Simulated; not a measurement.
# AlB3Sb4: one candidate of a structure search, part 2 of 3

Aim: relax a trial structure of AlB3Sb4 and see where it ends.

DFT PBE, scalar-relativistic, plane waves, PAW. The steps go on from the part before.

### 3 Coarse relaxation

input.yaml reads:

```yaml
crystal:
  lattice:
    - [3.83200421, 0.0, 0.0]
    - [0.0, 3.83200421, 0.0]
    - [0.0, 0.0, 10.83854465]
  atoms:
    - { symbol: Al, position: [0.5, 0.5, 0.0] }
    - { symbol: B, position: [0.0, 0.0, 0.75] }
    - { symbol: B, position: [0.0, 0.0, 0.25] }
    - { symbol: B, position: [0.5, 0.5, 0.5] }
    - { symbol: Sb, position: [0.5, 0.0, 0.875] }
    - { symbol: Sb, position: [0.0, 0.5, 0.125] }
    - { symbol: Sb, position: [0.5, 0.0, 0.375] }
    - { symbol: Sb, position: [0.0, 0.5, 0.625] }
basis:
  ecutwfc: 420
kpoints:
  mp_grid: { grid: [4, 4, 2] }
hamiltonian:
  xc: pbe
scf:
  occupations: { method: gaussian, width: 0.1 }
  lower_state_search: "off"
output:
  forces: true
  stress: true
  eigenvalues: true
relax:
  adjacent_minimum: "off"
  f_tol: 0.04
  max_steps: 70
  cell: { stress_tol: 0.4 }
```

Command:

```bash
$ dft run input.yaml --threads 1 --pin off --max-ram 2560MiB --backend cpu --events-out ev --progress --plain --runs-dir out
```

Output:

```text
Warning: RAYON_NUM_THREADS=1 ignored (pool sized by the plan → 1); use --threads N
Engine: dft, x86_64-unknown-linux-gnu
Pseudopotentials: kind: paw
Pseudopotential: Al, paw, valence charge 3, recommended cutoff 420 eV (normal), Al.paw
Pseudopotential: B, paw, valence charge 3, recommended cutoff 420 eV (normal), B.paw
Pseudopotential: Sb, paw, valence charge 15, recommended cutoff 420 eV (normal), Sb.paw
Functional definition: PBE
  parameter kappa = 0.804
  parameter beta = 0.06672455060314922
  exchange = pbe_x(kappa = kappa, mu = beta*pi^2/3)
  correlation = pbe_c(beta = beta)
Crystal: 8 atoms, lattice volume = 159.156 Å³
Basis set: ecut = 420 eV, 3077 PW (Γ), exchange–correlation on 54×54×150 points (8 copies of the dense FFT grid, shifted against one another)
Bands: 44, of which v1, the nominal top of the filled ones, is band 36 counted from 1 (35 counted from 0)
Symmetry: 8 space group operations
Space group: P-4m2 (ITA 115), of the structure as read, at distance tolerance 5.4e-5 Å
k-points: 12 of 32
Non-local potential: Al, projectors of the file, l = 0: 2, l = 1: 2, l = 2: 1
Non-local potential: B, projectors of the file, l = 0: 2, l = 1: 2, l = 2: 1
Non-local potential: Sb, projectors of the file, l = 0: 2, l = 1: 2, l = 2: 2, l = 3: 2
PAW form: soft (Blöchl's): semilocal exchange-correlation on the pseudo side does not see the compensation charge
PAW one-centre angular grid: Al, 110 points (default); XC on 64 Gauss nodes
PAW one-centre angular grid: B, 110 points (default); XC on 64 Gauss nodes
PAW one-centre angular grid: Sb, 590 points (default); XC on 64 Gauss nodes
Initial density: superposition of atomic densities (neutral atoms: chi_scale 0, normalization atom), corrected by the library's trained network
Initial wavefunctions: pseudopotential atomic-orbital guess
Functional: x = pbe(κ = 0.804, μ = 0.2195149727645171), c = pbe(β = 0.06672455060314922)
SCF iter   1: F=—  HF=-26938.475012 eV  |F-HF|=—  |Δ(HF+E_count)|=         —  Δρ=2.49e-3  dr2=1.58e-2  ethr=1.77e-3  ⟨swp⟩=6.7  Hψ=2291  notcnv=0
preconditioner: auto → Resta (q_TF=auto, 2.390 Å⁻¹)  ε∞=4.9  [insulator: Δε(μ)=0.187 eV  Ē_g=8.466 eV  σ=0.100 eV  W_gap=0.81  n_scr=48 (ndim 8)  ℏωp=16.7 eV  f_vac=0.006  D(μ)=0.41/eV (n_scr^D=2)  ε∞_Penn≈4.9]
SCF iter   2: F=—  HF=-26938.472325 eV  |F-HF|=—  |Δ(HF+E_count)|=   2.69e-3  Δρ=1.31e-3  dr2=4.29e-3  ethr=2.19e-5  ⟨swp⟩=2.0  Hψ=1048  notcnv=0
SCF iter   3: F=—  HF=-26938.472308 eV  |F-HF|=—  |Δ(HF+E_count)|=   1.68e-5  Δρ=4.56e-4  dr2=6.58e-4  ethr=5.96e-6  ⟨swp⟩=2.1  Hψ=659  notcnv=0
SCF iter   4: F=—  HF=-26938.472330 eV  |F-HF|=—  |Δ(HF+E_count)|=   2.24e-5  Δρ=1.99e-4  dr2=9.86e-5  ethr=9.14e-7  ⟨swp⟩=2.8  Hψ=885  notcnv=0
SCF iter   5: F=—  HF=-26938.472410 eV  |F-HF|=—  |Δ(HF+E_count)|=   7.99e-5  Δρ=5.69e-5  dr2=9.95e-6  ethr=1.37e-7  ⟨swp⟩=2.0  Hψ=671  notcnv=0
SCF iter   6: F=—  HF=-26938.472420 eV  |F-HF|=—  |Δ(HF+E_count)|=   9.50e-6  Δρ=2.25e-5  dr2=2.26e-6  ethr=1.38e-8  ⟨swp⟩=2.0  Hψ=670  notcnv=0
SCF iter   7: F=—  HF=-26938.472420 eV  |F-HF|=—  |Δ(HF+E_count)|=   3.20e-7  Δρ=6.60e-6  dr2=1.15e-7  ethr=3.13e-9  ⟨swp⟩=2.0  Hψ=641  notcnv=0
SCF iter   8: F=-26938.472420 eV  HF=-26938.472420 eV  |F-HF|=3.75e-9  |Δ(HF+E_count)|=   4.43e-8  Δρ=1.79e-6  dr2=8.37e-9  ethr=1.39e-10  ⟨swp⟩=9.5  Hψ=2065  notcnv=0
SCF 1 converged in 8 iterations: F = -26938.472420 eV  dr2 = 8.37e-9
relax step   1: F+E_penalty+E_count = -26938.47242029 eV  Δ(F+E_penalty+E_count) = +0.000e0 eV  max|allowed force component| = 4.451e0 eV/Å  Δτ_max = 0.0000 Å  P = +8.036 GPa  Ω = 159.156 Å³  (8 SCF iters, dr2 threshold 1.00e-7 eV, accepted)
Crystal: 8 atoms, lattice volume = 164.401 Å³
Basis set: ecut = 420 eV, 3261 PW (Γ), exchange–correlation on 54×54×150 points (8 copies of the dense FFT grid, shifted against one another)
Initial density: handed on by an earlier stage of this run
Initial wavefunctions: those handed on with the density
iter 1 solved again at ethr=2.06e-4 eV; its pass at ethr=3.10e-3 eV (dr2=1.48e-1 eV) is discarded
SCF iter   1: F=—  HF=-26939.799900 eV  |F-HF|=—  |Δ(HF+E_count)|=         —  Δρ=9.95e-3  dr2=1.53e-1  ethr=2.06e-4  ⟨swp⟩=1.1  Hψ=2738  notcnv=0
preconditioner: auto → Resta (q_TF=auto, 2.378 Å⁻¹)  ε∞=4.8  [insulator: Δε(μ)=0.295 eV  Ē_g=8.358 eV  σ=0.100 eV  W_gap=0.96  n_scr=48 (ndim 8)  ℏωp=16.4 eV  f_vac=0.008  D(μ)=0.13/eV (n_scr^D=0)  ε∞_Penn≈4.8]
SCF iter   2: F=—  HF=-26939.773786 eV  |F-HF|=—  |Δ(HF+E_count)|=   2.61e-2  Δρ=4.81e-3  dr2=2.48e-2  ethr=2.06e-4  ⟨swp⟩=2.2  Hψ=705  notcnv=0
SCF iter   3: F=—  HF=-26939.772530 eV  |F-HF|=—  |Δ(HF+E_count)|=   1.26e-3  Δρ=1.28e-3  dr2=2.17e-3  ethr=3.44e-5  ⟨swp⟩=2.0  Hψ=636  notcnv=0
SCF iter   4: F=—  HF=-26939.773027 eV  |F-HF|=—  |Δ(HF+E_count)|=   4.97e-4  Δρ=2.42e-4  dr2=2.13e-4  ethr=3.01e-6  ⟨swp⟩=2.0  Hψ=702  notcnv=0
SCF iter   5: F=—  HF=-26939.773068 eV  |F-HF|=—  |Δ(HF+E_count)|=   4.06e-5  Δρ=1.01e-4  dr2=2.86e-5  ethr=2.96e-7  ⟨swp⟩=2.0  Hψ=671  notcnv=0
SCF iter   6: F=—  HF=-26939.773084 eV  |F-HF|=—  |Δ(HF+E_count)|=   1.60e-5  Δρ=2.94e-5  dr2=2.53e-6  ethr=3.97e-8  ⟨swp⟩=2.0  Hψ=718  notcnv=0
SCF iter   7: F=-26939.773085 eV  HF=-26939.773085 eV  |F-HF|=2.60e-8  |Δ(HF+E_count)|=   1.36e-6  Δρ=8.14e-6  dr2=1.50e-7  ethr=1.11e-9  ⟨swp⟩=8.1  Hψ=2281  notcnv=0
SCF 2 converged in 7 iterations: F = -26939.773085 eV  dr2 = 1.50e-7
relax step   2: F+E_penalty+E_count = -26939.77308515 eV  Δ(F+E_penalty+E_count) = -1.301e0 eV  max|allowed force component| = 1.102e0 eV/Å  Δτ_max = 0.1949 Å  P = +2.688 GPa  Ω = 164.401 Å³  energy of the carried Pulay correction = -2.438e-3 eV  (7 SCF iters, dr2 threshold 8.00e-7 eV, accepted)
Crystal: 8 atoms, lattice volume = 166.174 Å³
iter 1 solved again at ethr=3.14e-4 eV; its pass at ethr=3.10e-3 eV (dr2=2.26e-1 eV) is discarded
SCF iter   1: F=—  HF=-26940.128795 eV  |F-HF|=—  |Δ(HF+E_count)|=         —  Δρ=1.18e-2  dr2=2.32e-1  ethr=3.14e-4  ⟨swp⟩=1.0  Hψ=2791  notcnv=0
preconditioner: auto → Resta (q_TF=auto, 2.373 Å⁻¹)  ε∞=4.9  [insulator: Δε(μ)=0.104 eV  Ē_g=8.291 eV  σ=0.100 eV  W_gap=0.54  n_scr=40 (ndim 8)  ℏωp=16.3 eV  f_vac=0.009  D(μ)=1.02/eV (n_scr^D=2)  ε∞_Penn≈4.9]
SCF iter   2: F=—  HF=-26940.093839 eV  |F-HF|=—  |Δ(HF+E_count)|=   3.50e-2  Δρ=5.91e-3  dr2=5.04e-2  ethr=3.14e-4  ⟨swp⟩=2.0  Hψ=644  notcnv=0
SCF iter   3: F=—  HF=-26940.087862 eV  |F-HF|=—  |Δ(HF+E_count)|=   5.98e-3  Δρ=1.97e-3  dr2=7.20e-3  ethr=7.01e-5  ⟨swp⟩=2.0  Hψ=643  notcnv=0
SCF iter   4: F=—  HF=-26940.087939 eV  |F-HF|=—  |Δ(HF+E_count)|=   7.67e-5  Δρ=3.73e-4  dr2=3.03e-4  ethr=1.00e-5  ⟨swp⟩=2.2  Hψ=708  notcnv=0
SCF iter   5: F=—  HF=-26940.088050 eV  |F-HF|=—  |Δ(HF+E_count)|=   1.12e-4  Δρ=1.15e-4  dr2=3.15e-5  ethr=4.20e-7  ⟨swp⟩=2.2  Hψ=735  notcnv=0
SCF iter   6: F=—  HF=-26940.088072 eV  |F-HF|=—  |Δ(HF+E_count)|=   2.17e-5  Δρ=3.13e-5  dr2=2.87e-6  ethr=4.38e-8  ⟨swp⟩=2.0  Hψ=833  notcnv=0
SCF iter   7: F=-26940.088075 eV  HF=-26940.088075 eV  |F-HF|=1.03e-7  |Δ(HF+E_count)|=   2.50e-6  Δρ=6.73e-6  dr2=1.31e-7  ethr=1.11e-9  ⟨swp⟩=8.4  Hψ=2295  notcnv=0
SCF 3 converged in 7 iterations: F = -26940.088075 eV  dr2 = 1.31e-7
relax step   3: F+E_penalty+E_count = -26940.08807480 eV  Δ(F+E_penalty+E_count) = -3.150e-1 eV  max|allowed force component| = 6.353e-1 eV/Å  Δτ_max = 0.1691 Å  P = +0.922 GPa  Ω = 166.174 Å³  energy of the carried Pulay correction = -3.245e-3 eV  (7 SCF iters, dr2 threshold 8.00e-7 eV, accepted)
Crystal: 8 atoms, lattice volume = 167.315 Å³
Basis set: ecut = 420 eV, 3325 PW (Γ), exchange–correlation on 54×54×150 points (8 copies of the dense FFT grid, shifted against one another)
iter 1 solved again at ethr=9.29e-6 eV; its pass at ethr=3.10e-3 eV (dr2=6.69e-3 eV) is discarded
SCF iter   1: F=—  HF=-26940.132489 eV  |F-HF|=—  |Δ(HF+E_count)|=         —  Δρ=2.11e-3  dr2=6.74e-3  ethr=9.29e-6  ⟨swp⟩=2.0  Hψ=3035  notcnv=0
preconditioner: auto → Resta (q_TF=auto, 2.371 Å⁻¹)  ε∞=4.9  [insulator: Δε(μ)=0.120 eV  Ē_g=8.259 eV  σ=0.100 eV  W_gap=0.60  n_scr=48 (ndim 8)  ℏωp=16.2 eV  f_vac=0.005  D(μ)=0.91/eV (n_scr^D=2)  ε∞_Penn≈4.9]
SCF iter   2: F=—  HF=-26940.131335 eV  |F-HF|=—  |Δ(HF+E_count)|=   1.15e-3  Δρ=1.08e-3  dr2=1.80e-3  ethr=9.29e-6  ⟨swp⟩=2.0  Hψ=617  notcnv=0
SCF iter   3: F=—  HF=-26940.131164 eV  |F-HF|=—  |Δ(HF+E_count)|=   1.71e-4  Δρ=2.65e-4  dr2=1.32e-4  ethr=2.50e-6  ⟨swp⟩=2.0  Hψ=667  notcnv=0
SCF iter   4: F=—  HF=-26940.131140 eV  |F-HF|=—  |Δ(HF+E_count)|=   2.42e-5  Δρ=6.01e-5  dr2=1.98e-5  ethr=1.84e-7  ⟨swp⟩=2.0  Hψ=722  notcnv=0
SCF iter   5: F=—  HF=-26940.131143 eV  |F-HF|=—  |Δ(HF+E_count)|=   3.06e-6  Δρ=2.67e-5  dr2=1.47e-6  ethr=2.75e-8  ⟨swp⟩=2.0  Hψ=610  notcnv=0
SCF iter   6: F=-26940.131145 eV  HF=-26940.131145 eV  |F-HF|=4.94e-9  |Δ(HF+E_count)|=   1.34e-6  Δρ=7.22e-6  dr2=1.59e-7  ethr=1.11e-9  ⟨swp⟩=7.2  Hψ=2132  notcnv=0
SCF 4 converged in 6 iterations: F = -26940.131145 eV  dr2 = 1.59e-7
relax step   4: F+E_penalty+E_count = -26940.13114464 eV  Δ(F+E_penalty+E_count) = -4.307e-2 eV  max|allowed force component| = 7.531e-2 eV/Å  Δτ_max = 0.0319 Å  P = +0.366 GPa  Ω = 167.315 Å³  energy of the carried Pulay correction = -3.759e-3 eV  (6 SCF iters, dr2 threshold 8.00e-7 eV, accepted)
Crystal: 8 atoms, lattice volume = 168.213 Å³
Basis set: ecut = 420 eV, 3341 PW (Γ), exchange–correlation on 54×54×150 points (8 copies of the dense FFT grid, shifted against one another)
iter 1 solved again at ethr=2.10e-6 eV; its pass at ethr=3.10e-3 eV (dr2=1.52e-3 eV) is discarded
SCF iter   1: F=—  HF=-26940.132962 eV  |F-HF|=—  |Δ(HF+E_count)|=         —  Δρ=7.48e-4  dr2=1.82e-3  ethr=2.10e-6  ⟨swp⟩=2.4  Hψ=2552  notcnv=0
preconditioner: auto → Resta (q_TF=auto, 2.368 Å⁻¹)  ε∞=4.9  [insulator: Δε(μ)=0.105 eV  Ē_g=8.233 eV  σ=0.100 eV  W_gap=0.54  n_scr=48 (ndim 8)  ℏωp=16.2 eV  f_vac=0.006  D(μ)=1.00/eV (n_scr^D=2)  ε∞_Penn≈4.9]
SCF iter   2: F=—  HF=-26940.132611 eV  |F-HF|=—  |Δ(HF+E_count)|=   3.51e-4  Δρ=3.29e-4  dr2=2.27e-4  ethr=2.10e-6  ⟨swp⟩=2.0  Hψ=625  notcnv=0
SCF iter   3: F=—  HF=-26940.132532 eV  |F-HF|=—  |Δ(HF+E_count)|=   7.99e-5  Δρ=1.10e-4  dr2=2.67e-5  ethr=3.16e-7  ⟨swp⟩=2.0  Hψ=666  notcnv=0
SCF iter   4: F=—  HF=-26940.132535 eV  |F-HF|=—  |Δ(HF+E_count)|=   3.53e-6  Δρ=3.01e-5  dr2=4.45e-6  ethr=3.71e-8  ⟨swp⟩=2.0  Hψ=679  notcnv=0
SCF iter   5: F=-26940.132536 eV  HF=-26940.132536 eV  |F-HF|=2.25e-7  |Δ(HF+E_count)|=   1.08e-6  Δρ=1.12e-5  dr2=3.28e-7  ethr=4.92e-10  ⟨swp⟩=5.1  Hψ=2287  notcnv=0
SCF 5 converged in 5 iterations: F = -26940.132536 eV  dr2 = 3.28e-7
relax step   5: F+E_penalty+E_count = -26940.13253639 eV  Δ(F+E_penalty+E_count) = -1.392e-3 eV  max|allowed force component| = 1.569e-2 eV/Å  Δτ_max = 0.0102 Å  P = -0.085 GPa  Ω = 168.213 Å³  energy of the carried Pulay correction = -4.162e-3 eV  (5 SCF iters, dr2 threshold 3.55e-7 eV, accepted)
Initial wavefunctions: pseudopotential atomic-orbital guess (no wavefunctions were taken with the density)
iter 1 solved again at ethr=6.63e-7 eV; its pass at ethr=3.10e-3 eV (dr2=4.78e-4 eV) is discarded
SCF iter   1: F=—  HF=-26940.137374 eV  |F-HF|=—  |Δ(HF+E_count)|=         —  Δρ=7.77e-5  dr2=1.66e-6  ethr=6.63e-7  ⟨swp⟩=3.0  Hψ=3326  notcnv=0
preconditioner: auto → Resta (q_TF=auto, 2.368 Å⁻¹)  ε∞=4.9  [insulator: Δε(μ)=0.115 eV  Ē_g=8.232 eV  σ=0.100 eV  W_gap=0.58  n_scr=48 (ndim 8)  ℏωp=16.2 eV  f_vac=0.005  D(μ)=0.94/eV (n_scr^D=2)  ε∞_Penn≈4.9]
SCF iter   2: F=—  HF=-26940.137339 eV  |F-HF|=—  |Δ(HF+E_count)|=   3.51e-5  Δρ=4.08e-5  dr2=4.28e-7  ethr=2.30e-9  ⟨swp⟩=2.4  Hψ=979  notcnv=0
SCF iter   3: F=—  HF=-26940.137343 eV  |F-HF|=—  |Δ(HF+E_count)|=   3.69e-6  Δρ=6.85e-6  dr2=5.92e-8  ethr=5.95e-10  ⟨swp⟩=2.0  Hψ=722  notcnv=0
SCF iter   4: F=—  HF=-26940.137343 eV  |F-HF|=—  |Δ(HF+E_count)|=   9.87e-8  Δρ=1.60e-6  dr2=1.01e-8  ethr=8.22e-11  ⟨swp⟩=2.0  Hψ=714  notcnv=0
SCF iter   5: F=-26940.137343 eV  HF=-26940.137343 eV  |F-HF|=8.84e-10  |Δ(HF+E_count)|=   7.51e-9  Δρ=7.61e-7  dr2=1.57e-9  ethr=7.11e-12  ⟨swp⟩=6.4  Hψ=1880  notcnv=0
SCF 6 converged in 5 iterations: F = -26940.137343 eV  dr2 = 1.57e-9
relax step   6: F+E_penalty+E_count = -26940.13734312 eV  Δ(F+E_penalty+E_count) = -4.807e-3 eV  max|allowed force component| = 1.550e-2 eV/Å  Δτ_max = 0.0000 Å  P = -0.067 GPa  Ω = 168.213 Å³  stress off target by 7.92e-2 GPa  SCF on the basis re-selected at this cell (its energy is not comparable with the rows above)  (5 SCF iters)
basis re-selected at this cell: Δ(F+E_penalty+E_count) = -4.807e-3 eV, ΔP = +0.018 GPa vs the last step (what re-selecting the basis moved, of the pressure what is left beyond the Pulay correction that the steps carried, after the strain that the cell walked since its last selection, with what the two solves' SCF thresholds leave and, on support functions, any second-order correction that the steps lacked; it is no measure of the basis error at this ecutwfc). This SCF's stress stands 7.92e-2 GPa from its target on what of the cell is left free (relax.cell.stress_tol is 4.00e-1 GPa) and its largest allowed force component is 1.55e-2 eV/Å (relax.f_tol is 4.00e-2 eV/Å): within both
SCF converged after 5 iterations
Free energy (F): -26940.137343 eV
Harris-Foulkes:  -26940.137343 eV  (|F-HF|=8.84e-10)
Internal energy: -26940.132638 eV  (E = F + TS)
E sigma→0 (E₀):  -26940.134990 eV
Entropy (-TS):   -0.004706 eV (-0.588 meV/atom)
Fermi energy:    9.421394 eV
--- Per-component energies (eV) ---
  E_band       = -685.193643
  E_kinetic    = 988.633166
  E_local      = -7150.701608  (includes V_loc(G=0)·N_el)
  E_nonlocal   = 1503.575848
  E_hartree    = 3252.381916
  E_xc         = -685.334699
  E_vxc        = -522.957840  (∫ρ·V_xc dr)
  E_paw        = -19015.333980  (= ΣΔE_a)
  E_vpaw       = -2008.507279  (= ΣTr[D̂ρ^β])
  E_aug_tail   = -0.000016  (compensation charges beyond the density's cutoff)
  E_ewald      = -5833.353265
  E_smearing   = -0.004706  (= −TS)
  E_closure    = -0.000000  (closes the sum)
  Σ components = -26940.137343   (vs F -26940.137343, Δ=0.00e0)
--- Forces (eV/Å), atoms counted from 1 ---
  atom   1  Al    -0.00000000     0.00000000    -0.00000000
  atom   2  B     -0.00000000     0.00000000     0.00603931
  atom   3  B     -0.00000000     0.00000000    -0.00603931
  atom   4  B     -0.00000000     0.00000000    -0.00000000
  atom   5  Sb     0.00000000    -0.00000000     0.01549746
  atom   6  Sb     0.00000000    -0.00000000    -0.01549746
  atom   7  Sb     0.00000000    -0.00000000     0.00854282
  atom   8  Sb     0.00000000    -0.00000000    -0.00854282
  max |Σ_I F_I| component: 3.33e-16 eV/Å
--- Stress (GPa, compression-positive) ---
       -0.061086       0.000000       0.000000
        0.000000      -0.061086      -0.000000
        0.000000      -0.000000      -0.079203
  P = ⅓ Tr σ = -0.0671 GPa (-0.671 kbar)
--- Band table (eV; the first three rows and the last of 12) ---
  k-point 0: bands = ["-20.1803", "-20.1803", "-20.1709", "-20.1697", "-20.1628", "-20.1627", "-20.1627", "-20.1616", "-20.1287", "-20.1205", "-19.8285", "-19.8277", "-19.8276", "-19.8276", "-19.8052", "-19.8052", "-19.7914", "-19.7911", "-19.7726", "-19.7720", "-3.8809", "-2.9331", "-2.2237", "-0.3157", "1.7098", "5.0154", "5.3693", "5.4829", "5.4829", "6.4071", "6.4071", "7.3991", "7.3991", "8.9312", "9.3584", "9.3584", "9.4978", "9.8285", "9.9683", "10.4247", "11.1789", "11.4063", "11.7304", "11.7304"]
  k-point 1: bands = ["-20.1803", "-20.1803", "-20.1709", "-20.1697", "-20.1628", "-20.1627", "-20.1627", "-20.1616", "-20.1286", "-20.1205", "-19.8285", "-19.8277", "-19.8276", "-19.8276", "-19.8051", "-19.8051", "-19.7914", "-19.7910", "-19.7726", "-19.7720", "-3.8191", "-3.2046", "-1.5938", "-1.0273", "2.8560", "3.2053", "5.5261", "5.5261", "6.2379", "6.2379", "7.2448", "7.5710", "7.7309", "7.7309", "8.9638", "8.9638", "9.4730", "9.7537", "10.4825", "10.7090", "10.8947", "11.3375", "12.1918", "12.4184"]
  k-point 2: bands = ["-20.1805", "-20.1780", "-20.1696", "-20.1686", "-20.1658", "-20.1635", "-20.1584", "-20.1527", "-20.1288", "-20.1234", "-19.8304", "-19.8274", "-19.8272", "-19.8188", "-19.8078", "-19.8050", "-19.7905", "-19.7835", "-19.7745", "-19.7741", "-3.3477", "-2.4609", "-1.8056", "-0.4232", "1.9394", "3.1762", "3.5174", "4.5108", "5.9369", "6.1305", "6.7136", "6.7696", "7.0180", "7.4829", "7.5373", "9.0939", "10.2289", "10.7412", "11.0794", "11.6935", "12.1711", "12.2982", "12.3872", "12.7749"]
  k-point 11: bands = ["-20.1906", "-20.1854", "-20.1661", "-20.1617", "-20.1584", "-20.1584", "-20.1365", "-20.1365", "-20.1321", "-20.1321", "-19.8330", "-19.8303", "-19.8120", "-19.8098", "-19.8098", "-19.8075", "-19.7810", "-19.7810", "-19.7724", "-19.7724", "-0.5299", "-0.5299", "-0.1751", "-0.1751", "1.1900", "1.2615", "1.3343", "3.3447", "4.9443", "5.1286", "5.1286", "5.1997", "5.3624", "5.4680", "5.5831", "5.5831", "10.7242", "10.8185", "10.8185", "10.8528", "11.0808", "11.4139", "11.7552", "11.7552"]
--- Relaxed structure (5 steps of the walk, 5 accepted, 1 SCFs on fresh bases) ---
  F+E_penalty+E_count = -26940.13734312 eV   max|allowed force component| = 1.550e-2 eV/Å   (the final SCF, on the basis selected at the relaxed cell)
  cell:  # Å, volume = 168.2132 Å³
    - [3.887237014903791, 1.0809590107298284e-33, 1.7181385269678352e-18]
    - [-8.511488273463216e-36, 3.887237014903791, -2.1959639745535096e-33]
    - [4.8596296138792964e-18, -6.211124070761309e-33, 11.132123931764019]
  atoms:
    - { symbol: Al, position: [0.5, 0.5, -3.0009624193009295e-19] }
    - { symbol: B, position: [1.6766413876347961e-18, 4.57671719417977e-33, 0.7286427687322976] }
    - { symbol: B, position: [-1.6766413876347923e-18, 1.5391842313988232e-34, 0.27135723126770256] }
    - { symbol: B, position: [0.5, 0.5, 0.5] }
    - { symbol: Sb, position: [0.5, 7.391225503023336e-33, 0.8437517874610692] }
    - { symbol: Sb, position: [-2.453129142802788e-18, 0.5, 0.15624821253893084] }
    - { symbol: Sb, position: [0.5, -3.464735116801843e-33, 0.3854738233222877] }
    - { symbol: Sb, position: [8.222435506178494e-19, 0.5, 0.6145261766777124] }
```

It took 23 s on 1 thread of Intel Xeon 6975P-C (Granite Rapids), shared host; peak memory 0.45 GiB.

Step by step:

| step | E - E(step 1) (eV/cell) | largest force component (eV/Å) | pressure (GPa) | volume (Å³) |
| --- | --- | --- | --- | --- |
| 1 | 0.0000 | 4.4512 | 8.04 | 159.16 |
| 2 | -1.3007 | 1.1023 | 2.69 | 164.40 |
| 3 | -1.6157 | 0.6353 | 0.92 | 166.17 |
| 4 | -1.6587 | 0.0753 | 0.37 | 167.31 |
| 5 | -1.6601 | 0.0157 | -0.09 | 168.21 |
| 6 | -1.6649 | 0.0155 | -0.07 | 168.21 |

Step 1 is the start. Step 6 repeats the geometry before it on a plane-wave basis chosen anew for that cell, so its energy need not be comparable with the rows above.

|  | before | after | change |
| --- | --- | --- | --- |
| a (Å) | 3.832 | 3.887 | +1.4 % |
| b (Å) | 3.832 | 3.887 | +1.4 % |
| c (Å) | 10.839 | 11.132 | +2.7 % |
| volume (Å³/atom) | 19.89 | 21.03 | +5.7 % |
| shortest distance (Å) | 2.347 | 2.322 | -1.1 % |
| space group (0.01 Å) | P-4m2 | P-4m2 | same |

Forces and stress were held to the start's 8 operations: a distortion of lower symmetry was not tested.

[end of part 2 of 3]
